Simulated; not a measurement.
# H4N2Si2: levels of theory, part 2 of 2

Aim: for H4N2Si2, compare levels of theory; the runs are relaxing the atoms, batch in weak fields and harmonic vibrations.

DFT r2SCAN, Gaussian basis cc-pV(T+d)Z, and further levels as typed in the inputs. Earlier steps stand in the parts before.

## Step 8: Harmonic vibrations

It takes the final geometry of step 7.

File input.yaml:

```yaml
crystal:
  periodic: [false, false, false]
  atoms:
    - { symbol: Si, position_ang: [1.33384129, -0.00239648, 0.00792968] }
    - { symbol: Si, position_ang: [-1.32935462, 0.0070057, 0.00334944] }
    - { symbol: "N", position_ang: [0.0043926, 0.91658683, 0.63377054] }
    - { symbol: "N", position_ang: [-0.00206886, -0.91622726, 0.62752875] }
    - { symbol: H, position_ang: [2.57997311, -0.00938566, 0.79059693] }
    - { symbol: H, position_ang: [1.6108758, 0.00160125, -1.4442522] }
    - { symbol: H, position_ang: [-2.57819131, 0.00873004, 0.78172302] }
    - { symbol: H, position_ang: [-1.60135501, 0.01290959, -1.44977615] }
basis:
  gaussian: { orbitals: "cc-pV(T+d)Z.json" }
hamiltonian:
  xc: { name: B3LYP }
phonons: {}
```

Started as:

```sh
> dft run input.yaml --threads 4 --pin off --max-ram 8192MiB --backend cpu --events-out ev --progress --plain --runs-dir out
```

The log of the run, cut to the lines that bear on the results:

```text
Warning: RAYON_NUM_THREADS=4 ignored (pool sized by the plan → 4); use --threads N
[...]
Functional definition: B3LYP
[...]
1224 factors; their error is unknown
[...]
mean field -18801.67542836 eV, -690.9488277591 hartree, gradient 5.9e-5 eV, S^2 0.000000; 0 other end points of the search recorded, 0 dependent functions left out
[...]
reference -18801.67568910 eV, -690.9488373409 hartree; 23, 23 occupied and 171, 171 virtual orbitals, 1224 factors
[...]
1224 factors; their error is unknown
[...]
mean field -18801.67527555 eV, -690.9488221433 hartree, gradient 2.3e-6 eV, S^2 0.000000; 0 other end points of the search recorded, 0 dependent functions left out
[...]
reference -18801.67553632 eV, -690.9488317263 hartree; 23, 23 occupied and 171, 171 virtual orbitals, 1224 factors
[...]
1224 factors; their error is unknown
[...]
reference -18801.67563333 eV, -690.9488352916 hartree; 23, 23 occupied and 171, 171 virtual orbitals, 1224 factors
[...]
1224 factors; their error is unknown
mean field -18801.67536927 eV, -690.9488255874 hartree, gradient 1.2e-6 eV, S^2 0.000000; 0 other end points of the search recorded, 0 dependent functions left out
[...]
reference -18801.67563001 eV, -690.9488351694 hartree; 23, 23 occupied and 171, 171 virtual orbitals, 1224 factors
[...]
1224 factors; their error is unknown
mean field -18801.67540167 eV, -690.9488267781 hartree, gradient 1.0e-6 eV, S^2 0.000000; 0 other end points of the search recorded, 0 dependent functions left out
[...]
reference -18801.67566245 eV, -690.9488363616 hartree; 23, 23 occupied and 171, 171 virtual orbitals, 1224 factors
[...]
1224 factors; their error is unknown
mean field -18801.67540225 eV, -690.9488267995 hartree, gradient 2.4e-6 eV, S^2 0.000000; 0 other end points of the search recorded, 0 dependent functions left out
[...]
```

## Step 9: The output, continued: b3lyp-vib

Output, continued, cut to the lines that bear on the results:

```text
reference -18801.67566294 eV, -690.9488363796 hartree; 23, 23 occupied and 171, 171 virtual orbitals, 1224 factors
[...]
1224 factors; their error is unknown
[...]
mean field -18801.67538543 eV, -690.9488261812 hartree, gradient 1.7e-6 eV, S^2 0.000000; 0 other end points of the search recorded, 0 dependent functions left out
[...]
reference -18801.67564619 eV, -690.9488357639 hartree; 23, 23 occupied and 171, 171 virtual orbitals, 1224 factors
[...]
1224 factors; their error is unknown
mean field -18801.67538455 eV, -690.9488261489 hartree, gradient 1.2e-6 eV, S^2 0.000000; 0 other end points of the search recorded, 0 dependent functions left out
[...]
reference -18801.67564526 eV, -690.9488357297 hartree; 23, 23 occupied and 171, 171 virtual orbitals, 1224 factors
[...]
1224 factors; their error is unknown
[...]
Atom 0 at     1.333841    -0.002396     0.007930 Å, force    -0.000369     0.000195     0.000118 eV/Å
Atom 1 at    -1.329355     0.007006     0.003349 Å, force     0.000428    -0.000024     0.000149 eV/Å
Atom 2 at     0.004393     0.916587     0.633771 Å, force    -0.000167    -0.000728    -0.000105 eV/Å
Atom 3 at    -0.002069    -0.916227     0.627529 Å, force     0.000108     0.000700    -0.000106 eV/Å
Atom 4 at     2.579973    -0.009386     0.790597 Å, force     0.000131    -0.000118     0.000268 eV/Å
Atom 5 at     1.610876     0.001601    -1.444252 Å, force    -0.000008    -0.000074    -0.000289 eV/Å
Atom 6 at    -2.578191     0.008730     0.781723 Å, force    -0.000126     0.000034     0.000273 eV/Å
Atom 7 at    -1.601355     0.012910    -1.449776 Å, force     0.000004     0.000015    -0.000307 eV/Å
Dipole moment:     0.000659     0.001289    -0.381649 e Å
Vibrations: 206.13 454.84 505.58 532.71 658.27 668.68 700.88 700.96 828.08 836.15 851.66 951.98 1000.15 1025.15 2222.89 2233.06 2271.04 2273.62 cm⁻¹, zero-point energy 1.173004 eV
```

Wall time 49 s (4 threads of Intel Xeon 6975P-C (Granite Rapids), shared host); peak memory 0.54 GiB.

Harmonic frequencies from the force constants, with rigid motions projected out (i: imaginary):

| mode | cm⁻¹ | IR (km/mol) |
| --- | --- | --- |
| 1 | 206 | 5.1 |
| 2 | 455 | 4.8 |
| 3 | 506 | 0.0 |
| 4 | 533 | 3.8 |
| 5 | 658 | 1.5 |
| 6 | 669 | 17.3 |
| 7 | 701 | 85.7 |
| 8 | 701 | 0.0 |
| 9 | 828 | 115.9 |
| 10 | 836 | 0.0 |
| 11 | 852 | 13.6 |
| 12 | 953 | 172.4 |
| 13 | 1000 | 304.5 |
| 14 | 1025 | 24.9 |
| 15 | 2223 | 41.5 |
| 16 | 2233 | 170.6 |
| 17 | 2271 | 157.3 |
| 18 | 2274 | 55.1 |

## Step 10: Relaxing the atoms: PBE0, Gaussian basis cc-pV(T+d)Z

File input.yaml:

```yaml
relax:
  f_tol: 0.001
  max_steps: 200
crystal:
  periodic: [false, false, false]
  atoms:
    - { symbol: Si, position_ang: [1.266243, -0.006118, -0.005282] }
    - { symbol: Si, position_ang: [-1.26073, 0.008654, -0.023015] }
    - { symbol: "N", position_ang: [0.017448, 1.192388, 0.00319] }
    - { symbol: "N", position_ang: [-0.002494, -1.185379, -0.020601] }
    - { symbol: H, position_ang: [2.046776, -0.003841, 1.211338] }
    - { symbol: H, position_ang: [2.039001, -0.001724, -1.208779] }
    - { symbol: H, position_ang: [-2.049578, 0.005828, 1.188994] }
    - { symbol: H, position_ang: [-2.038553, 0.009016, -1.194975] }
basis:
  gaussian: { orbitals: "cc-pV(T+d)Z.json" }
hamiltonian:
  xc: pbe0
```

Started as:

```sh
> dft run input.yaml --threads 4 --pin off --max-ram 8192MiB --backend cpu --events-out ev --progress --plain --runs-dir out
```

The log of the run, cut to the lines that bear on the results:

```text
Warning: RAYON_NUM_THREADS=4 ignored (pool sized by the plan → 4); use --threads N
[...]
Functional definition: PBE0
[...]
1230 factors; their error is unknown
[...]
mean field -18788.56172964 eV, -690.4669082196 hartree, gradient 2.2e-5 eV, S^2 0.000000; 4 other end points of the search recorded, 0 dependent functions left out
[...]
reference -18788.56176044 eV, -690.4669093515 hartree; 23, 23 occupied and 171, 171 virtual orbitals, 1230 factors
relax step   1: F+E_penalty+E_count = -18788.56172964 eV  Δ(F+E_penalty+E_count) = +0.000e0 eV  max|allowed force component| = 3.085e0 eV/Å  Δτ_max = 0.0000 Å  (85 SCF iters, accepted)
[...]
relax step   3: F+E_penalty+E_count = -18790.00178685 eV  Δ(F+E_penalty+E_count) = -3.251e-1 eV  max|allowed force component| = 9.511e-1 eV/Å  Δτ_max = 0.1518 Å  (37 SCF iters, accepted)
[...]
reference -18790.39081210 eV, -690.5341257603 hartree; 23, 23 occupied and 171, 171 virtual orbitals, 1230 factors
Total energy: -18790.39081210 eV, -690.5341257603 hartree
Atom 0 at     1.319314    -0.002056     0.007965 Å, force     0.000072     0.000015    -0.000008 eV/Å
Atom 1 at    -1.314823     0.006683     0.003617 Å, force    -0.000119    -0.000054     0.000004 eV/Å
Atom 2 at     0.004071     0.891922     0.686578 Å, force     0.000053     0.000016     0.000024 eV/Å
Atom 3 at    -0.001832    -0.891728     0.680735 Å, force    -0.000043     0.000041    -0.000003 eV/Å
Atom 4 at     2.593701    -0.008688     0.752826 Å, force     0.000020    -0.000026     0.000008 eV/Å
Atom 5 at     1.532083     0.002020    -1.460040 Å, force     0.000003     0.000026    -0.000012 eV/Å
Atom 6 at    -2.591677     0.008470     0.744271 Å, force     0.000005     0.000007    -0.000003 eV/Å
Atom 7 at    -1.522723     0.012202    -1.465081 Å, force     0.000009    -0.000025    -0.000009 eV/Å
Dipole moment:     0.000671     0.001314    -0.402038 e Å
```

It took 17 s on 4 threads of Intel Xeon 6975P-C (Granite Rapids), shared host; peak memory 0.53 GiB.

The steps of the relaxation:

```csv
step,E - E(step 1) (eV),largest force component (eV/Å)
1,0.0000,3.0850
2,-1.1150,2.2486
3,-1.4401,0.9511
4,-1.5522,0.1836
5,-1.6759,0.3065
6,-1.7734,0.4062
7,-1.8096,0.4036
8,-1.8279,0.1202
9,-1.8290,0.0098
10,-1.8291,0.0027
11,-1.8291,0.0001
```

Step 1 is the start.

Before: Bond lengths: Si1–N3 1.731 Å, Si2–N3 1.742 Å, Si1–N4 1.732 Å, Si2–N4 1.735 Å, Si1–H5 1.445 Å, Si1–H6 1.430 Å, Si2–H7 1.446 Å, Si2–H8 1.407 Å. Angles: N3–Si2–N4 86.3°, N3–Si2–H7 112.9°, N3–Si2–H8 114.7°, N4–Si2–H7 113.2°, N4–Si2–H8 113.7°, H7–Si2–H8 113.4°, N3–Si1–N4 86.7°, N3–Si1–H5 112.6°, N3–Si1–H6 113.1°, N4–Si1–H5 113.8°, N4–Si1–H6 113.0°, H5–Si1–H6 114.6°, Si1–N3–Si2 93.4°, Si1–N4–Si2 93.6°.

After: Bond lengths: Si1–N3 1.729 Å, Si2–N3 1.729 Å, Si1–N4 1.729 Å, Si2–N4 1.729 Å, Si1–H5 1.476 Å, Si1–H6 1.483 Å, Si2–H7 1.476 Å, Si2–H8 1.483 Å. Angles: N3–Si2–N4 62.1°, N3–Si2–H7 117.5°, N3–Si2–H8 119.7°, N4–Si2–H7 117.5°, N4–Si2–H8 119.7°, H7–Si2–H8 112.1°, N3–Si1–N4 62.1°, N3–Si1–H5 117.5°, N3–Si1–H6 119.7°, N4–Si1–H5 117.5°, N4–Si1–H6 119.7°, H5–Si1–H6 112.1°, Si1–N3–Si2 99.2°, Si1–N4–Si2 99.2°.

## Step 11: Batch in weak fields

It takes final geometries of earlier steps.

File input.yaml:

```yaml
hamiltonian:
  xc: pbe0
batch:
  members: [f0p.yaml, f0m.yaml, f1p.yaml, f1m.yaml, f2p.yaml, f2m.yaml]
output:
  forces: true
scf:
  lower_state_search: "off"
# f0m.yaml, one of 6 members:
crystal:
  periodic: [false, false, false]
  atoms:
    - { symbol: Si, position_ang: [1.31931404, -0.00205589, 0.00796471] }
    - { symbol: Si, position_ang: [-1.31482275, 0.00668253, 0.00361704] }
    - { symbol: "N", position_ang: [0.00407103, 0.89192163, 0.68657751] }
    - { symbol: "N", position_ang: [-0.00183221, -0.89172754, 0.68073528] }
    - { symbol: H, position_ang: [2.59370086, -0.00868823, 0.75282597] }
    - { symbol: H, position_ang: [1.53208274, 0.00201954, -1.46004024] }
    - { symbol: H, position_ang: [-2.59167732, 0.00847017, 0.74427078] }
    - { symbol: H, position_ang: [-1.52272339, 0.01220178, -1.46508104] }
basis:
  gaussian:
    orbitals: "cc-pV(T+d)Z.json"
    point_charges:
      - { charge: 2.500062, position_ang: [60.002264, 0.002353, -0.006141] }
      - { charge: -2.500062, position_ang: [-59.997736, 0.002353, -0.006141] }
```

The log of the run, cut to the lines that bear on the results:

```text
Warning: RAYON_NUM_THREADS=4 ignored (pool sized by the plan → 4); use --threads N
[...]
[... 1 set-up line as earlier in the session ...]
[...]
Member 0: Total energy: -18790.39097659 eV, -690.5341318054 hartree
Member 0: Atom 0 at     1.319314    -0.002056     0.007965 Å, force     0.031667     0.000002    -0.004478 eV/Å
Member 0: Atom 1 at    -1.314823     0.006683     0.003617 Å, force     0.031382    -0.000095     0.004448 eV/Å
Member 0: Atom 2 at     0.004071     0.891922     0.686578 Å, force    -0.020197     0.000033     0.000005 eV/Å
Member 0: Atom 3 at    -0.001832    -0.891728     0.680735 Å, force    -0.020297     0.000029     0.000038 eV/Å
Member 0: Atom 4 at     2.593701    -0.008688     0.752826 Å, force    -0.005521    -0.000012    -0.000378 eV/Å
Member 0: Atom 5 at     1.532083     0.002020    -1.460040 Å, force    -0.005696     0.000037     0.000905 eV/Å
[...]
Member 5: Atom 0 at     1.319314    -0.002056     0.007965 Å, force    -0.000500     0.000062    -0.019437 eV/Å
Member 5: Atom 1 at    -1.314823     0.006683     0.003617 Å, force     0.000409    -0.000009    -0.019425 eV/Å
Member 5: Atom 2 at     0.004071     0.891922     0.686578 Å, force     0.000072     0.001284     0.009994 eV/Å
Member 5: Atom 3 at    -0.001832    -0.891728     0.680735 Å, force    -0.000036    -0.001295     0.010007 eV/Å
Member 5: Atom 4 at     2.593701    -0.008688     0.752826 Å, force     0.000312    -0.000030     0.004197 eV/Å
Member 5: Atom 5 at     1.532083     0.002020    -1.460040 Å, force     0.000205     0.000018     0.005245 eV/Å
Member 5: Atom 6 at    -2.591677     0.008470     0.744271 Å, force    -0.000282     0.000003     0.004185 eV/Å
Member 5: Atom 7 at    -1.522723     0.012202    -1.465081 Å, force    -0.000180    -0.000033     0.005253 eV/Å
Member 5: Dipole moment:     0.000665     0.001318    -0.413241 e Å
Member 5: Checks for a lower state left out: stability, starts, cluster_reference, orbital_swaps, neighbouring_geometries, increment
```

Run time: 7.5 s. Hardware: 4 threads of Intel Xeon 6975P-C (Granite Rapids), shared host; peak memory 1.6 GiB.

## Step 12: The runs side by side

The summary covers parts 1 to 2.

```
step                               level  energy above the lowest (eV)  charge  2S+1 typed  ⟨S²⟩  dipole (D)  time
   2  r2SCAN, Gaussian basis cc-pV(T+d)Z                         0.000       0           1  0.00        1.81  17 s
   4  r2SCAN, Gaussian basis cc-pV(T+d)Z                         0.000       0           1  0.00        1.81  36 s
   6   B3LYP, Gaussian basis cc-pV(T+d)Z                         0.000       0           1  0.00        1.83  16 s
   8   B3LYP, Gaussian basis cc-pV(T+d)Z                         0.000       0           1  0.00        1.83  49 s
  10    PBE0, Gaussian basis cc-pV(T+d)Z                           n/a       0           1  0.00        1.93  17 s
```

Energies compare only among runs of one formula, size, charge, level and basis; each such set counts from its lowest member.

| quantity | value |
| --- | --- |
| mean polarisability (step 3) | 8.75 Å³ |
| harmonic frequencies (step 4) | 213 to 2269 cm⁻¹ |
| zero-point energy (step 4) | 1.170 eV |
| mean polarisability (step 7) | 8.67 Å³ |
| harmonic frequencies (step 8) | 206 to 2274 cm⁻¹ |
| zero-point energy (step 8) | 1.173 eV |
| mean polarisability (step 11) | 8.66 Å³ |

**Reading.** In step 4 all modes are real: a minimum. In step 8 all modes are real: a minimum.
